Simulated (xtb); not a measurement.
# C2H10BNO (SMILES CO[BH-](C)[NH3+]) at GFN1-xTB, part 2 of 2

xtb 6.7.1. The steps go on from the part before.

**3. The distorted shape**

The input, input.xyz:

```xyz
15

C     -1.970508     0.047099     1.732178
O     -0.636978     0.344309     1.454918
B      0.016602    -0.275131     0.362248
C      1.620162    -0.120931     0.437818
N     -0.403188     0.770409    -1.031822
H     -2.189548     0.375199     2.751968
H     -2.656468     0.571009     1.047328
H     -2.173098    -1.028451     1.653908
H     -0.412618    -1.334311     0.008018
H      1.920112     0.888399     0.709898
H      2.110962    -0.376701    -0.499902
H      2.026182    -0.783451     1.197048
H      0.429270     0.372780    -2.236440
H     -0.173868     1.709419    -0.730352
H     -1.391698     0.695889    -1.235422
```

Run with:

```bash
$ xtb --grad --gfn1 -- input.xyz > xtb.out 2> xtb.err
```

The program printed:

```text
* xtb version 6.7.1
   ID    Z sym.   atoms
    1    6 C      1, 4
    2    8 O      2
    3    5 B      3
    4    7 N      5
    5    1 H      6-15

           -------------------------------------------------
          |                Calculation Setup                |
           -------------------------------------------------

          program call               : xtb --grad --gfn1 -- input.xyz
          coordinate file            : input.xyz
          omp threads                :                     1

molecular fragmentation (1/2 indicates fragments):
111111111111211
# atoms in fragment 1/2:    14     1
 fragment masses (1/2) :       73.91        1.01
CMA distance (Bohr)    :   5.536
constraining FC (au)   :  0.0500
########################################################################
[WARNING] Please study the warnings concerning your input carefully
-1- prog_main_parseArguments: The use of '--gfn1' is discouraged, please use '--gfn 1' next time
########################################################################

           -------------------------------------------------
          |                 G F N 1 - x T B                 |
           -------------------------------------------------

      * Hamiltonian:
        H0-scaling (s, p, d)           1.850000    2.250000    2.000000
        zeta-weighting                 0.000000
      * Dispersion:
        s8                             2.400000
        a1                             0.630000
        a2                             5.000000
        s9                             0.000000
      * Repulsion:
        kExp                           1.500000
        rExp                           1.000000
      * Coulomb:
        alpha                          2.000000
        third order                    atomic
        anisotropic                    false
      * Halogen bond correction:
        rad-scale                      1.300000
        damping                        0.440000

          ...................................................
          :                      SETUP                      :
          :.................................................:
          :  # basis functions                  40          :
          :  # atomic orbitals                  40          :
          :  # shells                           30          :
          :  # electrons                        32          :
          :  # halogen bonds                     0          :
          :  max. iterations                   250          :
          :  Hamiltonian                  GFN1-xTB          :
          :  restarted?                      false          :
          :  GBSA solvation                  false          :
          :  PC potential                    false          :
          :  electronic temp.          300.0000000     K    :
          :  accuracy                    1.0000000          :
          :  -> integral cutoff          0.2500000E+02      :
          :  -> integral neglect         0.1000000E-07      :
          :  -> SCF convergence          0.1000000E-05 Eh   :
          :  -> wf. convergence          0.2000000E-04 e    :
          :  Broyden damping             0.4000000          :
          :  net charge                          0          :
          :  unpaired electrons                  0          :
          ...................................................

 iter      E             dE          RMSdq      gap      omega  full diag
   1    -19.0053374 -0.190053E+02  0.728E+00    5.12       0.0  T
   2    -19.0783935 -0.730561E-01  0.434E+00    4.17       1.0  T
   3    -19.0819645 -0.357096E-02  0.114E+00    3.24       1.0  T
   4    -19.0843250 -0.236055E-02  0.208E-01    3.12       1.0  T
   5    -19.0843999 -0.748912E-04  0.352E-02    3.19       1.0  T
   6    -19.0844080 -0.812777E-05  0.641E-03    3.24       4.0  T
   7    -19.0844083 -0.245236E-06  0.218E-03    3.25      11.9  T
   8    -19.0844083 -0.141165E-07  0.380E-04    3.25      68.0  T
   9    -19.0844083 -0.119937E-08  0.599E-05    3.25     430.8  T
  10    -19.0844083 -0.256648E-10  0.903E-06    3.25    2859.4  T

   *** convergence criteria satisfied after 10 iterations ***

         #    Occupation            Energy/Eh            Energy/eV
      -------------------------------------------------------------
         1        2.0000           -0.7900080             -21.4972
       ...           ...                  ...                  ...
        10        2.0000           -0.5195832             -14.1386
        11        2.0000           -0.4843970             -13.1811
        12        2.0000           -0.4736392             -12.8884
        13        2.0000           -0.4587764             -12.4839
        14        2.0000           -0.4447529             -12.1023
        15        2.0000           -0.4204184             -11.4402
        16        2.0000           -0.4023539             -10.9486 (HOMO)
        17                         -0.2830018              -7.7009 (LUMO)
        18                         -0.1367491              -3.7211
        19                         -0.1196109              -3.2548
        20                         -0.1063527              -2.8940
        21                         -0.0931135              -2.5337
       ...                                ...                  ...
        40                          0.5259711              14.3124
      -------------------------------------------------------------
                  HL-Gap            0.1193521 Eh            3.2477 eV
             Fermi-level           -0.3426779 Eh           -9.3247 eV

 SCC (total)                   0 d,  0 h,  0 min,  0.010 sec
 SCC setup                      ...        0 min,  0.000 sec (  0.850%)
 Dispersion                     ...        0 min,  0.000 sec (  0.474%)
 classical contributions        ...        0 min,  0.000 sec (  0.210%)
 integral evaluation            ...        0 min,  0.002 sec ( 23.657%)
 iterations                     ...        0 min,  0.002 sec ( 24.337%)
 molecular gradient             ...        0 min,  0.005 sec ( 49.462%)
 printout                       ...        0 min,  0.000 sec (  0.940%)

         :::::::::::::::::::::::::::::::::::::::::::::::::::::
         ::                     SUMMARY                     ::
         :::::::::::::::::::::::::::::::::::::::::::::::::::::
         :: total energy             -18.907987368001 Eh    ::
         :: gradient norm              0.141126998787 Eh/a0 ::
         :: HOMO-LUMO gap              3.247734907859 eV    ::
         ::.................................................::
         :: SCC energy               -19.084408309831 Eh    ::
         :: -> electrostatic           0.063217516609 Eh    ::
         :: repulsion energy           0.181103258552 Eh    ::
         :: dispersion energy         -0.004682316722 Eh    ::
         :: halogen bond corr.         0.000000000000 Eh    ::
         :: add. restraining           0.000000000000 Eh    ::
         :: total charge               0.000000000000 e     ::
         :::::::::::::::::::::::::::::::::::::::::::::::::::::

           -------------------------------------------------
          |                Property Printout                |
           -------------------------------------------------

    * Orbital Energies and Occupations

         #    Occupation            Energy/Eh            Energy/eV
      -------------------------------------------------------------
         1        2.0000           -0.7900080             -21.4972
       ...           ...                  ...                  ...
         4        2.0000           -0.5954268             -16.2024
         5        2.0000           -0.5886288             -16.0174
         6        2.0000           -0.5757740             -15.6676
         7        2.0000           -0.5598961             -15.2355
         8        2.0000           -0.5502714             -14.9736
         9        2.0000           -0.5415532             -14.7364
        10        2.0000           -0.5195832             -14.1386
        11        2.0000           -0.4843970             -13.1811
        12        2.0000           -0.4736392             -12.8884
        13        2.0000           -0.4587764             -12.4839
        14        2.0000           -0.4447529             -12.1023
        15        2.0000           -0.4204184             -11.4402
        16        2.0000           -0.4023539             -10.9486 (HOMO)
        17                         -0.2830018              -7.7009 (LUMO)
        18                         -0.1367491              -3.7211
        19                         -0.1196109              -3.2548
        20                         -0.1063527              -2.8940
        21                         -0.0931135              -2.5337
        22                         -0.0797524              -2.1702
        23                         -0.0558414              -1.5195
        24                         -0.0482335              -1.3125
        25                         -0.0362154              -0.9855
        26                         -0.0242658              -0.6603
        27                         -0.0138344              -0.3765
       ...                                ...                  ...
        40                          0.5259711              14.3124
      -------------------------------------------------------------
                  HL-Gap            0.1193521 Eh            3.2477 eV
             Fermi-level           -0.3426779 Eh           -9.3247 eV

  Mulliken/CM5 charges         n(s)   n(p)   n(d)
     1C     0.18271  0.07163   0.961  2.857  0.000
     2O    -0.51489 -0.56007   1.666  4.849  0.000
     3B     0.33350  0.10577   0.879  1.788  0.000
     4C    -0.19847 -0.28625   1.030  3.169  0.000
     5N    -0.34767 -0.78497   1.522  3.826  0.000
     6H     0.01444  0.07445   0.986  0.000  0.000
     7H    -0.01222  0.04748   1.012  0.000  0.000
     8H     0.00511  0.06575   0.995  0.000  0.000
     9H    -0.14625 -0.03033   1.146  0.000  0.000
    10H     0.01751  0.07663   0.982  0.000  0.000
    11H    -0.00087  0.05654   1.001  0.000  0.000
    12H     0.02982  0.08730   0.970  0.000  0.000
    13H     0.18299  0.23826   0.817  0.000  0.000
    14H     0.23100  0.42389   0.769  0.000  0.000
    15H     0.22329  0.41393   0.777  0.000  0.000

Wiberg/Mayer (AO) data.
largest (>0.10) Wiberg bond orders for each atom

 ---------------------------------------------------------------------------
     #   Z sym  total        # sym  WBO       # sym  WBO       # sym  WBO
 ---------------------------------------------------------------------------
     1   6 C    3.937 --     6 H    0.984     7 H    0.981     8 H    0.979
                             2 O    0.970
     2   8 O    2.062 --     1 C    0.970     3 B    0.953
     3   5 B    3.379 --     4 C    0.969     2 O    0.953     9 H    0.925
                             5 N    0.487
     4   6 C    3.964 --    11 H    0.986    10 H    0.985    12 H    0.980
                             3 B    0.969
     5   7 N    3.327 --    15 H    0.935    14 H    0.932    13 H    0.928
                             3 B    0.487
     6   1 H    1.022 --     1 C    0.984
     7   1 H    1.017 --     1 C    0.981
     8   1 H    1.017 --     1 C    0.979
     9   1 H    0.978 --     3 B    0.925
    10   1 H    1.004 --     4 C    0.985
    11   1 H    1.008 --     4 C    0.986
    12   1 H    1.006 --     4 C    0.980
    13   1 H    0.969 --     5 N    0.928
    14   1 H    0.965 --     5 N    0.932
    15   1 H    0.967 --     5 N    0.935
 ---------------------------------------------------------------------------

Topologies differ in total number of bonds
Writing topology from bond orders to xtbtopo.mol

 dipole moment from electron density (au)
     X       Y       Z
  -0.8529   0.8946  -1.8173  total (Debye):    5.586

           -------------------------------------------------
          | TOTAL ENERGY              -18.907987368001 Eh   |
          | GRADIENT NORM               0.141126998787 Eh/α |
          | HOMO-LUMO GAP               3.247734907859 eV   |
           -------------------------------------------------

------------------------------------------------------------------------
------------------------------------------------------------------------
 total:
 * wall-time:     0 d,  0 h,  0 min,  0.016 sec
 *  cpu-time:     0 d,  0 h,  0 min,  0.016 sec
 * ratio c/w:     1.000 speedup
 SCF:
 * wall-time:     0 d,  0 h,  0 min,  0.010 sec
 *  cpu-time:     0 d,  0 h,  0 min,  0.010 sec
 * ratio c/w:     1.000 speedup
```

Standard error:

```text
normal termination of xtb
```

Wall time 0.034 s (1 thread of Intel Xeon Platinum 8488C (Sapphire Rapids), shared host).

**4. Outcome**

The summary covers parts 1 to 2.

At GFN1-xTB:

| quantity | value |
| --- | --- |
| first shape: total energy | -18.99209 Eh |
| first shape: dipole moment | 5.53 D |
| first shape: HOMO energy | -11.00 eV |
| first shape: LUMO energy | -4.59 eV |
| first shape: HOMO–LUMO gap | 6.41 eV |
| first shape: dispersion energy | -11.89 kJ/mol |
| first shape: largest force on an atom | 0.742 eV/Å |
| distorted shape: total energy | -18.90799 Eh |
| distorted shape: dipole moment | 5.59 D |
| distorted shape: HOMO energy | -10.95 eV |
| distorted shape: LUMO energy | -7.70 eV |
| distorted shape: HOMO–LUMO gap | 3.25 eV |
| distorted shape: dispersion energy | -12.29 kJ/mol |
| distorted shape: largest force on an atom | 5.549 eV/Å |
| energy change with the N5–H13 bond stretched from 1.012 to 1.517 Å | 2.288 eV |

What this shows: With the N5–H13 bond stretched from 1.012 to 1.517 Å the energy rises by 2.29 eV (53 kcal/mol). The first shape isn't relaxed at this level, so the change isn't measured from a minimum. The largest force (first shape) is 0.74 eV/Å: the shape isn't a stationary point for this species at this level. Mulliken charges (distorted shape) run from -0.51 on O2 to +0.33 on B3.
